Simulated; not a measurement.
# BeTe3: from a guess to a relaxed structure

Aim: relax a trial structure of BeTe3 and see where it ends.

Program: an electronic-structure code. Level of theory: DFT PBE, scalar-relativistic, plane waves, PAW. These are calculated values, not measurements.

## (1) The system as given

It takes space group Pm-3m (No. 221, cubic). Conventional cell: a = 4.701 Å, b = 4.701 Å, c = 4.701 Å, α = 90.00°, β = 90.00°, γ = 90.00°. Around Be (site symmetry m-3m) lie 12 Te at 3.32 Å. Te (site symmetry 4/mmm) has 4 Be at 3.32 Å and 8 Te at 3.32 Å as nearest neighbours.

Structure file:

```cif
data_structure
_symmetry_space_group_name_H-M 'P 1'
_symmetry_Int_Tables_number 1
_cell_length_a 4.7012
_cell_length_b 4.7012
_cell_length_c 4.7012
_cell_angle_alpha 90.000
_cell_angle_beta 90.000
_cell_angle_gamma 90.000
_cell_volume 103.90
loop_
_atom_site_label
_atom_site_type_symbol
_atom_site_fract_x
_atom_site_fract_y
_atom_site_fract_z
_atom_site_occupancy
Be1 Be 0.00000 0.00000 0.00000 1
Te1 Te 0.50000 0.50000 0.00000 1
Te2 Te 0.50000 0.00000 0.50000 1
Te3 Te 0.00000 0.50000 0.50000 1
```

A structure generator made this guess: species swapped into a database cell of DyGa3 (Pm-3m, No. 221), with Be on the Dy sites and Te on the Ga sites. Lengths come from tabulated atomic sizes and are only a guess.

## (2) Probe: one point on a coarse mesh

Input file input.yaml:

```yaml
crystal:
  lattice:
    - [4.70116214, 0.0, 0.0]
    - [0.0, 4.70116214, 0.0]
    - [0.0, 0.0, 4.70116214]
  atoms:
    - { symbol: Be, position: [0.0, 0.0, 0.0] }
    - { symbol: Te, position: [0.5, 0.5, 0.0] }
    - { symbol: Te, position: [0.5, 0.0, 0.5] }
    - { symbol: Te, position: [0.0, 0.5, 0.5] }
basis:
  ecutwfc: 420
kpoints:
  mp_grid: { grid: [4, 4, 4] }
hamiltonian:
  xc: pbe
scf:
  occupations: { method: gaussian, width: 0.1 }
  lower_state_search: "off"
output:
  forces: true
  stress: true
  eigenvalues: true
```

On the command line:

```bash
dft run input.yaml --threads 1 --pin off --max-ram 2560MiB --backend cpu --events-out ev --progress --plain --runs-dir out
```

The log of the run:

```text
[... 31 lines left out ...]
SCF 1 converged in 6 iterations: F = -21029.449537 eV  dr2 = 5.42e-8
SCF converged after 6 iterations
Free energy (F): -21029.449537 eV
Harris-Foulkes:  -21029.449537 eV  (|F-HF|=1.78e-8)
Internal energy: -21029.439218 eV  (E = F + TS)
E sigma→0 (E₀):  -21029.444378 eV
Entropy (-TS):   -0.010319 eV (-2.580 meV/atom)
Fermi energy:    9.985912 eV
--- Per-component energies (eV) ---
  E_band       = -740.381880
  E_kinetic    = 552.756666
  E_local      = -3751.417302  (includes V_loc(G=0)·N_el)
  E_nonlocal   = -927.029383
  E_hartree    = 2426.100908
  E_xc         = -389.018337
  E_vxc        = -328.481425  (∫ρ·V_xc dr)
  E_paw        = -14044.644440  (= ΣΔE_a)
  E_vpaw       = -1138.423850  (= ΣTr[D̂ρ^β])
  E_aug_tail   = -0.000641  (compensation charges beyond the density's cutoff)
  E_ewald      = -4896.186690
  E_smearing   = -0.010319  (= −TS)
  E_closure    = -0.000000  (closes the sum)
  Σ components = -21029.449537   (vs F -21029.449537, Δ=0.00e0)
--- Forces (eV/Å), atoms counted from 1 ---
  atom   1  Be    -0.00000000     0.00000000     0.00000000
  atom   2  Te     0.00000000    -0.00000000     0.00000000
  atom   3  Te     0.00000000    -0.00000000    -0.00000000
  atom   4  Te     0.00000000     0.00000000    -0.00000000
  max |Σ_I F_I| component: 5.26e-29 eV/Å
--- Stress (GPa, compression-positive) ---
       -1.581855       0.000000       0.000000
        0.000000      -1.581855       0.000000
        0.000000       0.000000      -1.581855
  P = ⅓ Tr σ = -1.5819 GPa (-15.819 kbar)
--- Band table (eV; the first three rows and the last of 10) ---
  k-point 0: bands = ["-27.6241", "-27.6241", "-27.6241", "-27.6226", "-27.5921", "-27.5921", "-27.5851", "-27.5851", "-27.5723", "-27.5723", "-27.5723", "-27.5652", "-27.5652", "-27.5652", "-27.5547", "-3.9641", "0.0026", "0.0026", "4.7472", "4.7472", "4.7472", "7.9848", "9.2073", "9.2073", "9.2073", "10.6699", "10.6699", "10.6699", "14.5069", "14.5069"]
  k-point 1: bands = ["-27.6237", "-27.6186", "-27.6156", "-27.6156", "-27.5958", "-27.5920", "-27.5849", "-27.5812", "-27.5743", "-27.5743", "-27.5727", "-27.5720", "-27.5720", "-27.5652", "-27.5585", "-3.6325", "-0.8893", "0.0669", "5.1292", "5.1292", "5.4225", "8.3674", "8.3674", "8.4300", "8.7035", "9.7146", "10.4470", "10.4470", "13.7608", "13.9784"]
  k-point 2: bands = ["-27.6233", "-27.6123", "-27.6018", "-27.5954", "-27.5954", "-27.5944", "-27.5944", "-27.5920", "-27.5848", "-27.5750", "-27.5732", "-27.5723", "-27.5723", "-27.5652", "-27.5646", "-3.0118", "-1.9434", "0.1343", "5.8362", "5.8362", "6.1902", "7.1469", "7.1469", "7.8459", "7.9680", "10.7112", "10.7112", "11.6207", "11.6452", "13.1247"]
  k-point 9: bands = ["-27.6127", "-27.6127", "-27.6127", "-27.6027", "-27.6027", "-27.6027", "-27.5892", "-27.5892", "-27.5892", "-27.5842", "-27.5678", "-27.5678", "-27.5605", "-27.5605", "-27.5605", "-1.3660", "-1.3660", "-1.3660", "3.1165", "4.3642", "4.3642", "4.3642", "7.2821", "11.7872", "11.7872", "12.0766", "12.0766", "12.0766", "14.6507", "14.6507"]
```

It took 1.5 s on 1 thread of Arm Neoverse V2, shared host; peak memory 0.32 GiB.

The probe gives pressure -1.6 GPa, largest force 0.00 eV/Å, gap on this mesh none (metal). The coarse relaxation is skipped.

## (3) Full relaxation

Changes to input.yaml since step 2:

```diff
@@ -13,3 +13,3 @@
 kpoints:
-  mp_grid: { grid: [4, 4, 4] }
+  mp_grid: { grid: [10, 10, 10] }
 hamiltonian:
@@ -18,3 +18,2 @@
   occupations: { method: gaussian, width: 0.1 }
-  lower_state_search: "off"
 output:
@@ -23 +22,10 @@
   eigenvalues: true
+  write_density: true
+  write_potential: true
+  elf: true
+  volumetric_format: npy
+relax:
+  adjacent_minimum: "off"
+  f_tol: 0.01
+  max_steps: 80
+  cell: { stress_tol: 0.05 }
```

On the command line:

```bash
dft run input.yaml --threads 1 --pin off --max-ram 2560MiB --backend cpu --events-out ev --progress --plain --runs-dir out
```

The log of the run:

```text
Warning: RAYON_NUM_THREADS=1 ignored (pool sized by the plan → 1); use --threads N
Engine: dft, aarch64-unknown-linux-gnu
Pseudopotentials: kind: paw
Pseudopotential: Be, paw, valence charge 2, recommended cutoff 420 eV (normal), Be.paw
Pseudopotential: Te, paw, valence charge 16, recommended cutoff 420 eV (normal), Te.paw
Functional definition: PBE
  parameter kappa = 0.804
  parameter beta = 0.06672455060314922
  exchange = pbe_x(kappa = kappa, mu = beta*pi^2/3)
  correlation = pbe_c(beta = beta)
Crystal: 4 atoms, lattice volume = 103.900 Å³
Basis set: ecut = 420 eV, 2007 PW (Γ), exchange–correlation on 64×64×64 points (8 copies of the dense FFT grid, shifted against one another)
Bands: 30, of which v1, the nominal top of the filled ones, is band 25 counted from 1 (24 counted from 0)
Symmetry: 48 space group operations
Space group: Pm-3m (ITA 221), of the structure as read, at distance tolerance 4.7e-5 Å
k-points: 56 of 1000
Non-local potential: Be, projectors of the file, l = 0: 2, l = 1: 2, l = 2: 1
Non-local potential: Te, projectors of the file, l = 0: 2, l = 1: 2, l = 2: 2, l = 3: 2
PAW form: soft (Blöchl's): semilocal exchange-correlation on the pseudo side does not see the compensation charge
PAW one-centre angular grid: Be, 110 points (default); XC on 64 Gauss nodes
PAW one-centre angular grid: Te, 590 points (default); XC on 64 Gauss nodes
Initial density: superposition of atomic densities (neutral atoms: chi_scale 0, normalization atom), corrected by the library's trained network
Initial wavefunctions: pseudopotential atomic-orbital guess
Functional: x = pbe(κ = 0.804, μ = 0.2195149727645171), c = pbe(β = 0.06672455060314922)
SCF iter   1: F=—  HF=-21029.421464 eV  |F-HF|=—  |Δ(HF+E_count)|=         —  Δρ=1.63e-3  dr2=3.79e-3  ethr=1.77e-3  ⟨swp⟩=8.2  Hψ=7524  notcnv=0
preconditioner: auto → Kerker (q_TF=auto, 2.415 Å⁻¹)  [metal: Δε(μ)=0.012 eV  Ē_g=7.260 eV  σ=0.100 eV  W_gap=0.07  n_scr=26 (ndim 8)  ℏωp=16.3 eV  f_vac=0.000  D(μ)=2.96/eV (n_scr^D=18)]
SCF iter   2: F=—  HF=-21029.418324 eV  |F-HF|=—  |Δ(HF+E_count)|=   3.14e-3  Δρ=1.06e-3  dr2=2.26e-3  ethr=7.58e-6  ⟨swp⟩=2.1  Hψ=2698  notcnv=0
SCF iter   3: F=—  HF=-21029.418086 eV  |F-HF|=—  |Δ(HF+E_count)|=   2.38e-4  Δρ=3.09e-4  dr2=2.07e-4  ethr=4.51e-6  ⟨swp⟩=2.0  Hψ=2213  notcnv=0
SCF iter   4: F=—  HF=-21029.418013 eV  |F-HF|=—  |Δ(HF+E_count)|=   7.30e-5  Δρ=1.92e-4  dr2=6.30e-5  ethr=4.14e-7  ⟨swp⟩=2.6  Hψ=3093  notcnv=0
SCF iter   5: F=—  HF=-21029.418012 eV  |F-HF|=—  |Δ(HF+E_count)|=   7.74e-7  Δρ=4.62e-5  dr2=5.18e-6  ethr=1.26e-7  ⟨swp⟩=3.0  Hψ=3127  notcnv=0
SCF iter   6: F=—  HF=-21029.418012 eV  |F-HF|=—  |Δ(HF+E_count)|=   7.36e-8  Δρ=1.62e-5  dr2=1.05e-6  ethr=1.04e-8  ⟨swp⟩=2.0  Hψ=1845  notcnv=0
SCF iter   7: F=—  HF=-21029.418012 eV  |F-HF|=—  |Δ(HF+E_count)|=   1.74e-7  Δρ=5.95e-6  dr2=1.40e-7  ethr=2.11e-9  ⟨swp⟩=1.9  Hψ=1821  notcnv=0
SCF iter   8: F=-21029.418012 eV  HF=-21029.418012 eV  |F-HF|=7.65e-9  |Δ(HF+E_count)|=   3.62e-8  Δρ=1.57e-6  dr2=9.20e-9  ethr=2.00e-10  ⟨swp⟩=10.5  Hψ=11010  notcnv=0
SCF 1 converged in 8 iterations: F = -21029.418012 eV  dr2 = 9.20e-9
relax step   1: F+E_penalty+E_count = -21029.41801194 eV  Δ(F+E_penalty+E_count) = +0.000e0 eV  max|allowed force component| = 2.367e-29 eV/Å  Δτ_max = 0.0000 Å  P = -1.274 GPa  Ω = 103.900 Å³  (8 SCF iters, dr2 threshold 1.00e-7 eV, accepted)
Crystal: 4 atoms, lattice volume = 99.576 Å³
Basis set: ecut = 420 eV, 1935 PW (Γ), exchange–correlation on 64×64×64 points (8 copies of the dense FFT grid, shifted against one another)
Initial density: handed on by an earlier stage of this run
Initial wavefunctions: those handed on with the density
iter 1 solved again at ethr=1.27e-5 eV; its pass at ethr=3.10e-3 eV (dr2=6.33e-3 eV) is discarded
SCF iter   1: F=—  HF=-21029.428106 eV  |F-HF|=—  |Δ(HF+E_count)|=         —  Δρ=1.33e-3  dr2=6.38e-3  ethr=1.27e-5  ⟨swp⟩=1.6  Hψ=8584  notcnv=0
preconditioner: auto → Kerker (q_TF=auto, 2.432 Å⁻¹)  [metal: Δε(μ)=0.039 eV  Ē_g=7.439 eV  σ=0.100 eV  W_gap=0.22  n_scr=26 (ndim 8)  ℏωp=16.6 eV  f_vac=0.000  D(μ)=2.72/eV (n_scr^D=18)]
SCF iter   2: F=—  HF=-21029.426991 eV  |F-HF|=—  |Δ(HF+E_count)|=   1.11e-3  Δρ=7.35e-4  dr2=2.01e-3  ethr=1.27e-5  ⟨swp⟩=1.7  Hψ=1719  notcnv=0
SCF iter   3: F=—  HF=-21029.426505 eV  |F-HF|=—  |Δ(HF+E_count)|=   4.86e-4  Δρ=1.12e-4  dr2=1.94e-5  ethr=4.03e-6  ⟨swp⟩=2.0  Hψ=1904  notcnv=0
SCF iter   4: F=—  HF=-21029.426461 eV  |F-HF|=—  |Δ(HF+E_count)|=   4.47e-5  Δρ=3.40e-5  dr2=1.61e-6  ethr=3.88e-8  ⟨swp⟩=2.4  Hψ=2636  notcnv=0
SCF iter   5: F=-21029.426460 eV  HF=-21029.426460 eV  |F-HF|=2.76e-8  |Δ(HF+E_count)|=   2.82e-7  Δρ=1.16e-5  dr2=1.97e-7  ethr=8.00e-10  ⟨swp⟩=11.3  Hψ=13032  notcnv=0
SCF 2 converged in 5 iterations: F = -21029.426460 eV  dr2 = 1.97e-7
relax step   2: F+E_penalty+E_count = -21029.42646028 eV  Δ(F+E_penalty+E_count) = -8.448e-3 eV  max|allowed force component| = 9.121e-30 eV/Å  Δτ_max = 0.0000 Å  P = +0.788 GPa  Ω = 99.576 Å³  energy of the carried Pulay correction = +7.721e-4 eV  (5 SCF iters, dr2 threshold 4.00e-7 eV, accepted)
Crystal: 4 atoms, lattice volume = 101.185 Å³
iter 1 solved again at ethr=1.99e-6 eV; its pass at ethr=3.10e-3 eV (dr2=9.95e-4 eV) is discarded
SCF iter   1: F=—  HF=-21029.430151 eV  |F-HF|=—  |Δ(HF+E_count)|=         —  Δρ=5.28e-4  dr2=1.03e-3  ethr=1.99e-6  ⟨swp⟩=2.7  Hψ=9525  notcnv=0
preconditioner: auto → Kerker (q_TF=auto, 2.426 Å⁻¹)  [metal: Δε(μ)=0.055 eV  Ē_g=7.393 eV  σ=0.100 eV  W_gap=0.30  n_scr=26 (ndim 8)  ℏωp=16.5 eV  f_vac=0.000  D(μ)=2.87/eV (n_scr^D=18)]
SCF iter   2: F=—  HF=-21029.429974 eV  |F-HF|=—  |Δ(HF+E_count)|=   1.77e-4  Δρ=2.90e-4  dr2=3.22e-4  ethr=1.99e-6  ⟨swp⟩=1.6  Hψ=1711  notcnv=0
SCF iter   3: F=—  HF=-21029.429872 eV  |F-HF|=—  |Δ(HF+E_count)|=   1.02e-4  Δρ=4.05e-5  dr2=2.41e-6  ethr=6.45e-7  ⟨swp⟩=2.0  Hψ=1912  notcnv=0
SCF iter   4: F=-21029.429871 eV  HF=-21029.429872 eV  |F-HF|=3.13e-8  |Δ(HF+E_count)|=   1.81e-7  Δρ=1.06e-5  dr2=1.53e-7  ethr=8.00e-10  ⟨swp⟩=11.9  Hψ=12412  notcnv=0
SCF 3 converged in 4 iterations: F = -21029.429871 eV  dr2 = 1.53e-7
relax step   3: F+E_penalty+E_count = -21029.42987150 eV  Δ(F+E_penalty+E_count) = -3.411e-3 eV  max|allowed force component| = 1.012e-29 eV/Å  Δτ_max = 0.0000 Å  P = -0.038 GPa  Ω = 101.185 Å³  energy of the carried Pulay correction = +4.810e-4 eV  (4 SCF iters, dr2 threshold 4.00e-7 eV, accepted)
Initial wavefunctions: pseudopotential atomic-orbital guess (no wavefunctions were taken with the density)
iter 1 solved again at ethr=9.74e-7 eV; its pass at ethr=3.10e-3 eV (dr2=4.87e-4 eV) is discarded
SCF iter   1: F=—  HF=-21029.429401 eV  |F-HF|=—  |Δ(HF+E_count)|=         —  Δρ=2.65e-5  dr2=2.35e-7  ethr=9.74e-7  ⟨swp⟩=3.0  Hψ=11589  notcnv=0
eigensolver tolerance schedule: the retry pair's looser diagonalisation over-reported the residual by 2072.20 of it (diagonalisation noise at 1.87 of the residual, at the tolerance the schedule requests for it); recorded, not acted on — ethr = c·dr2/N_el stays at c = 1.0e-1
preconditioner: auto → Kerker (q_TF=auto, 2.426 Å⁻¹)  [metal: Δε(μ)=0.054 eV  Ē_g=7.387 eV  σ=0.100 eV  W_gap=0.29  n_scr=26 (ndim 8)  ℏωp=16.5 eV  f_vac=0.000  D(μ)=2.84/eV (n_scr^D=18)]
SCF iter   2: F=—  HF=-21029.429377 eV  |F-HF|=—  |Δ(HF+E_count)|=   2.40e-5  Δρ=1.45e-5  dr2=1.07e-7  ethr=4.70e-10  ⟨swp⟩=2.6  Hψ=3216  notcnv=0
SCF iter   3: F=—  HF=-21029.429377 eV  |F-HF|=—  |Δ(HF+E_count)|=   6.22e-8  Δρ=3.19e-6  dr2=1.47e-8  ethr=2.14e-10  ⟨swp⟩=2.0  Hψ=2236  notcnv=0
SCF iter   4: F=—  HF=-21029.429377 eV  |F-HF|=—  |Δ(HF+E_count)|=  5.64e-10  Δρ=8.64e-7  dr2=1.77e-9  ethr=2.94e-11  ⟨swp⟩=2.5  Hψ=2850  notcnv=0
SCF iter   5: F=—  HF=-21029.429377 eV  |F-HF|=—  |Δ(HF+E_count)|=  8.00e-11  Δρ=3.59e-7  dr2=2.37e-10  ethr=3.54e-12  ⟨swp⟩=2.7  Hψ=2601  notcnv=0
SCF iter   6: F=-21029.429377 eV  HF=-21029.429377 eV  |F-HF|=7.28e-12  |Δ(HF+E_count)|=  1.46e-11  Δρ=6.81e-8  dr2=5.14e-12  ethr=1.00e-12  ⟨swp⟩=5.3  Hψ=8375  notcnv=0
SCF 4 converged in 6 iterations: F = -21029.429377 eV  dr2 = 5.14e-12
relax step   4: F+E_penalty+E_count = -21029.42937704 eV  Δ(F+E_penalty+E_count) = +4.945e-4 eV  max|allowed force component| = 1.186e-29 eV/Å  Δτ_max = 0.0000 Å  P = -0.038 GPa  Ω = 101.185 Å³  stress off target by 3.76e-2 GPa  SCF on the basis re-selected at this cell (its energy is not comparable with the rows above)  (6 SCF iters)
basis re-selected at this cell: Δ(F+E_penalty+E_count) = +4.945e-4 eV, ΔP = +0.000 GPa vs the last step (what re-selecting the basis moved, of the pressure what is left beyond the Pulay correction that the steps carried, after the strain that the cell walked since its last selection, with what the two solves' SCF thresholds leave and, on support functions, any second-order correction that the steps lacked; it is no measure of the basis error at this ecutwfc). This SCF's stress stands 3.76e-2 GPa from its target on what of the cell is left free (relax.cell.stress_tol is 5.00e-2 GPa) and its largest allowed force component is 1.19e-29 eV/Å (relax.f_tol is 1.00e-2 eV/Å): within both
SCF converged after 6 iterations
Free energy (F): -21029.429377 eV
Harris-Foulkes:  -21029.429377 eV  (|F-HF|=7.28e-12)
Internal energy: -21029.415159 eV  (E = F + TS)
E sigma→0 (E₀):  -21029.422268 eV
Entropy (-TS):   -0.014218 eV (-3.554 meV/atom)
Fermi energy:    10.288997 eV
--- Per-component energies (eV) ---
  E_band       = -722.335618
  E_kinetic    = 554.228381
  E_local      = -3683.669609  (includes V_loc(G=0)·N_el)
  E_nonlocal   = -926.864903
  E_hartree    = 2400.985317
  E_xc         = -389.782155
  E_vxc        = -329.515950  (∫ρ·V_xc dr)
  E_paw        = -14044.722078  (= ΣΔE_a)
  E_vpaw       = -1138.483257  (= ΣTr[D̂ρ^β])
  E_aug_tail   = -0.000753  (compensation charges beyond the density's cutoff)
  E_ewald      = -4939.589358
  E_smearing   = -0.014218  (= −TS)
  E_closure    = -0.000000  (closes the sum)
  Σ components = -21029.429377   (vs F -21029.429377, Δ=0.00e0)
--- Forces (eV/Å), atoms counted from 1 ---
  atom   1  Be    -0.00000000     0.00000000     0.00000000
  atom   2  Te    -0.00000000    -0.00000000    -0.00000000
  atom   3  Te    -0.00000000     0.00000000    -0.00000000
  atom   4  Te     0.00000000    -0.00000000     0.00000000
  max |Σ_I F_I| component: 3.25e-29 eV/Å
--- Stress (GPa, compression-positive) ---
       -0.037559       0.000000       0.000000
        0.000000      -0.037559       0.000000
        0.000000       0.000000      -0.037559
  P = ⅓ Tr σ = -0.0376 GPa (-0.376 kbar)
--- Band table (eV; the first three rows and the last of 56) ---
  k-point 0: bands = ["-27.2624", "-27.2542", "-27.2542", "-27.2542", "-27.2281", "-27.2281", "-27.1889", "-27.1889", "-27.1889", "-27.1821", "-27.1821", "-27.1692", "-27.1692", "-27.1692", "-27.1483", "-3.7592", "0.4194", "0.4194", "4.9932", "4.9932", "4.9932", "8.3399", "9.6318", "9.6318", "9.6318", "11.0736", "11.0736", "11.0736", "14.9419", "14.9419"]
  k-point 1: bands = ["-27.2617", "-27.2541", "-27.2526", "-27.2526", "-27.2288", "-27.2281", "-27.1906", "-27.1906", "-27.1889", "-27.1821", "-27.1814", "-27.1693", "-27.1692", "-27.1692", "-27.1490", "-3.7029", "0.2259", "0.4324", "5.0576", "5.0576", "5.1483", "8.5094", "9.4489", "9.5006", "9.5006", "10.7798", "10.9467", "10.9467", "14.9282", "15.2116"]
  k-point 2: bands = ["-27.2595", "-27.2540", "-27.2480", "-27.2480", "-27.2308", "-27.2280", "-27.1952", "-27.1952", "-27.1889", "-27.1820", "-27.1793", "-27.1694", "-27.1693", "-27.1693", "-27.1511", "-3.5371", "-0.2544", "0.4673", "5.2470", "5.2470", "5.5209", "8.9437", "9.0360", "9.0551", "9.0551", "10.2086", "10.8391", "10.8391", "14.5831", "14.7432"]
  k-point 55: bands = ["-27.2476", "-27.2476", "-27.2476", "-27.2241", "-27.2241", "-27.2241", "-27.2192", "-27.2192", "-27.2192", "-27.1823", "-27.1639", "-27.1639", "-27.1611", "-27.1611", "-27.1611", "-1.0302", "-1.0302", "-1.0302", "3.2664", "4.6200", "4.6200", "4.6200", "7.6213", "12.2567", "12.2567", "12.6260", "12.6260", "12.6260", "15.1299", "15.1299"]
--- Relaxed structure (3 steps of the walk, 3 accepted, 1 SCFs on fresh bases) ---
  F+E_penalty+E_count = -21029.42937704 eV   max|allowed force component| = 1.186e-29 eV/Å   (the final SCF, on the basis selected at the relaxed cell)
  cell:  # Å, volume = 101.1852 Å³
    - [4.659854459066279, -8.82717891177483e-34, 4.49383653690355e-34]
    - [-1.0111132208032988e-33, 4.659854459066279, -2.8888949165808538e-34]
    - [4.49383653690355e-34, -2.8888949165808538e-34, 4.659854459066279]
  atoms:
    - { symbol: Be, position: [1.6536200500911187e-35, 2.7738142775541148e-36, -2.1337032904492303e-37] }
    - { symbol: Te, position: [0.5, 0.5, -1.066851645219969e-36] }
    - { symbol: Te, position: [0.5, 4.907517568039055e-36, 0.5] }
    - { symbol: Te, position: [-1.3762386223330122e-35, 0.5, 0.5] }
```

It took 34 s on 1 thread of Arm Neoverse V2, shared host; peak memory 0.43 GiB.

Relaxation path:

| step | energy from step 1 (eV/cell) | largest force component (eV/Å) | pressure (GPa) | volume (Å³) |
| --- | --- | --- | --- | --- |
| 1 | 0.0000 | 0.0000 | -1.27 | 103.90 |
| 2 | -0.0084 | 0.0000 | 0.79 | 99.58 |
| 3 | -0.0119 | 0.0000 | -0.04 | 101.19 |
| 4 | -0.0114 | 0.0000 | -0.04 | 101.19 |

Step 1 is the start. Step 4 repeats the geometry before it on a plane-wave basis chosen anew for that cell, so its energy need not be comparable with the rows above.

|  | before | after | change |
| --- | --- | --- | --- |
| a (Å) | 4.701 | 4.660 | -0.9 % |
| b (Å) | 4.701 | 4.660 | -0.9 % |
| c (Å) | 4.701 | 4.660 | -0.9 % |
| volume (Å³/atom) | 25.98 | 25.30 | -2.6 % |
| shortest distance (Å) | 3.324 | 3.295 | -0.9 % |
| space group (0.01 Å) | Pm-3m | Pm-3m | same |

The run keeps the 48 symmetry operations of the start, so it could not have lowered the symmetry.

Density in a lattice plane of the grid's cell (edges 4.66 and 4.66 Å, at 0.000 of the third edge), which holds Be and Te.

Ten even steps from ' ' (0.03 e/Å³) to '@' (17.52 e/Å³):
```
                                                
                                                
                                                
                                                
                                                
                                                
                      ......                    
                    ::--==--::                  
                  ..==**%%**==..                
                  ::++%%@@%%++::                
                  ..==**%%**==..                
                    ::--==--::                  
                      ......                    
                                                
                                                
                                                
                                                
                                                
                                                
                                                
```
Columns run along the first of these edges and rows up along the second, over one cell in 24 and 20 even steps from the bottom left corner. Atoms in the plane (fractional): Be at (0.00, 1.00), Te at (0.50, 0.50).

ELF in the same plane.

Ten even steps from '0' (0.00) to '9' (0.62):
```
001699642111111124699610
235998632222222223689953
789987543444444434578998
999865556778887765556899
766545578999999987554566
333345799988888999754333
222346998876567889964322
111258988642124688985211
011258987410001478985211
001258987300600378985210
011258987410001478985211
111258988642124688985211
222346998876567889964322
333345799988888999754333
766545578999999987554566
999865556778887765556899
789987543444444434578998
235998632222222223689953
001699642111111124699610
000499742110001124799400
```
Columns run along the first of these edges and rows up along the second, over one cell in 24 and 20 even steps from the bottom left corner. Atoms in the plane (fractional): Be at (0.00, 1.00), Te at (0.50, 0.50).

Both are smooth fields of the valence electrons: close to the nuclei they are not physical.

Maxima of ELF outside the ion cores: 0.64 in the shell around Be, 0.8 Å from Be; 0.60 on the Te–Be line, 1.2 Å from Te; 0.52 beside Te, off the lines to its neighbours, 1.2 Å from Te.

## (4) Outcome

| quantity | value |
| --- | --- |
| symmetry at the end (tolerance 0.05 Å) | space group Pm-3m (No. 221) |
| conventional cell | a = 4.660 Å, b = 4.660 Å, c = 4.660 Å, α = 90.00°, β = 90.00°, γ = 90.00° |
| volume | 25.30 Å³/atom |
| energy over the elements | +0.80 eV/atom |
| gap on the mesh | none (metal) |

The space group Pm-3m (No. 221) is kept, and the volume per atom shrinks by 2.6 % from the first guess. The formation energy is positive, so the separate elements lie lower. No finished test with a distortion of lower symmetry is shown, so the end may be a saddle point. Spin-orbit coupling is left out for Te.
